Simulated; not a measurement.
# SrAg3: a trial structure relaxed, part 2 of 3

Where does SrAg3 go from the start given, Cu3Au (L1_2) type (Pm-3m, No. 221)?

DFT PBE, scalar-relativistic, plane waves, PAW. Earlier steps stand in the parts before.

### Step 5. Second relaxation

Contents of input.yaml:

```yaml
crystal:
  lattice:
    - [4.572339456, 0.0, 0.0]
    - [0.0, 4.572339456, 0.0]
    - [0.0, 0.0, 4.572339456]
  atoms:
    - { symbol: Sr, position: [0.0, 0.0, 0.0] }
    - { symbol: Ag, position: [0.0, 0.5, 0.5] }
    - { symbol: Ag, position: [0.5, 0.0, 0.5] }
    - { symbol: Ag, position: [0.5, 0.5, 0.0] }
basis:
  ecutwfc: 420
kpoints:
  mp_grid: { grid: [10, 10, 10] }
hamiltonian:
  xc: pbe
scf:
  occupations: { method: gaussian, width: 0.1 }
output:
  forces: true
  stress: true
  eigenvalues: true
relax:
  adjacent_minimum: "off"
  f_tol: 0.01
  max_steps: 80
  cell: { stress_tol: 0.05 }
```

On the command line:

```console
dft run input.yaml --threads 1 --pin off --max-ram 2560MiB --backend cpu --events-out ev --progress --plain --runs-dir out
```

The log of the run, shortened:

```text
Warning: RAYON_NUM_THREADS=1 ignored (pool sized by the plan → 1); use --threads N
[...]
Pseudopotentials: kind: paw
Pseudopotential: Sr, paw, valence charge 10, recommended cutoff 420 eV (normal), Sr.paw
Pseudopotential: Ag, paw, valence charge 19, recommended cutoff 420 eV (normal), Ag.paw
Functional definition: PBE
[...]
Crystal: 4 atoms, lattice volume = 95.591 Å³
[...]
--- Relaxed structure (1 steps of the walk, 1 accepted, 1 SCFs on fresh bases) ---
  F+E_penalty+E_count = -26316.05603240 eV   max|allowed force component| = 6.285e-29 eV/Å   (the final SCF, on the basis selected at the relaxed cell)
  cell:  # Å, volume = 95.5906 Å³
    - [4.572339456, 0.0, 0.0]
    - [0.0, 4.572339456, 0.0]
    - [0.0, 0.0, 4.572339456]
  atoms:
    - { symbol: Sr, position: [0.0, 0.0, 0.0] }
    - { symbol: Ag, position: [0.0, 0.5, 0.5] }
    - { symbol: Ag, position: [0.5, 0.0, 0.5] }
    - { symbol: Ag, position: [0.5, 0.5, 0.0] }
```

It took 27 s on 1 thread of Arm Neoverse V1, shared host; peak memory 0.44 GiB.

Relaxation path:

| step | energy from step 1 (eV/cell) | largest force component (eV/Å) | pressure (GPa) | volume (Å³) |
| --- | --- | --- | --- | --- |
| 1 | 0.0000 | 0.0000 | -0.02 | 95.59 |
| 2 | 0.0000 | 0.0000 | -0.02 | 95.59 |

Step 1 is the start. Step 2 repeats the geometry before it on a plane-wave basis chosen anew for that cell, so its energy need not be comparable with the rows above.

|  | before | after | change |
| --- | --- | --- | --- |
| a (Å) | 4.572 | 4.572 | 0.0 % |
| b (Å) | 4.572 | 4.572 | 0.0 % |
| c (Å) | 4.572 | 4.572 | 0.0 % |
| volume (Å³/atom) | 23.90 | 23.90 | 0.0 % |
| shortest distance (Å) | 3.233 | 3.233 | 0.0 % |
| space group (0.01 Å) | Pm-3m | Pm-3m | same |

Forces and stress were held to the start's 48 operations: a distortion of lower symmetry was not tested.

### Step 6. Reference for the rattle test

Contents of input.yaml:

```yaml
crystal:
  lattice:
    - [-4.572339456, 0.0, 0.0]
    - [0.0, 0.0, -4.572339456]
    - [0.0, -9.144678912, 0.0]
  atoms:
    - { symbol: Sr, position: [0.0, 0.0, 0.0] }
    - { symbol: Sr, position: [0.0, 0.0, 0.5] }
    - { symbol: Ag, position: [0.0, 0.5, 0.75] }
    - { symbol: Ag, position: [0.0, 0.5, 0.25] }
    - { symbol: Ag, position: [0.5, 0.5, 0.0] }
    - { symbol: Ag, position: [0.5, 0.5, 0.5] }
    - { symbol: Ag, position: [0.5, 0.0, 0.75] }
    - { symbol: Ag, position: [0.5, 0.0, 0.25] }
basis:
  ecutwfc: 420
kpoints:
  mp_grid: { grid: [6, 6, 4] }
hamiltonian:
  xc: pbe
scf:
  occupations: { method: gaussian, width: 0.1 }
output:
  forces: true
  stress: true
  eigenvalues: true
```

On the command line:

```console
dft run input.yaml --threads 1 --pin off --max-ram 2560MiB --backend cpu --events-out ev --progress --plain --runs-dir out
```

The log of the run, shortened:

```text
Warning: RAYON_NUM_THREADS=1 ignored (pool sized by the plan → 1); use --threads N
[...]
[... 4 set-up lines as earlier in the session ...]
[...]
Crystal: 8 atoms, lattice volume = 191.181 Å³
[...]
  atom   5  Ag     0.00000000     0.00000000    -0.00000000
  atom   6  Ag     0.00000000     0.00000000     0.00000000
  atom   7  Ag     0.00000000     0.00000000     0.00000000
  atom   8  Ag     0.00000000     0.00000000     0.00000000
[...]
--- Stress (GPa, compression-positive) ---
       -0.125949       0.000000       0.000000
        0.000000       0.503659       0.000000
       -0.000000       0.000000      -0.125949
  P = ⅓ Tr σ = 0.0839 GPa (0.839 kbar)
--- Band table (eV; the first three rows and the last of 30) ---
[...]
```

Wall time 28 s (1 thread of Arm Neoverse V1, shared host); peak memory 0.6 GiB.

The cell is 2 times the relaxed one, so that distortions of longer period can show.

(Part 2 of 3 ends here.)
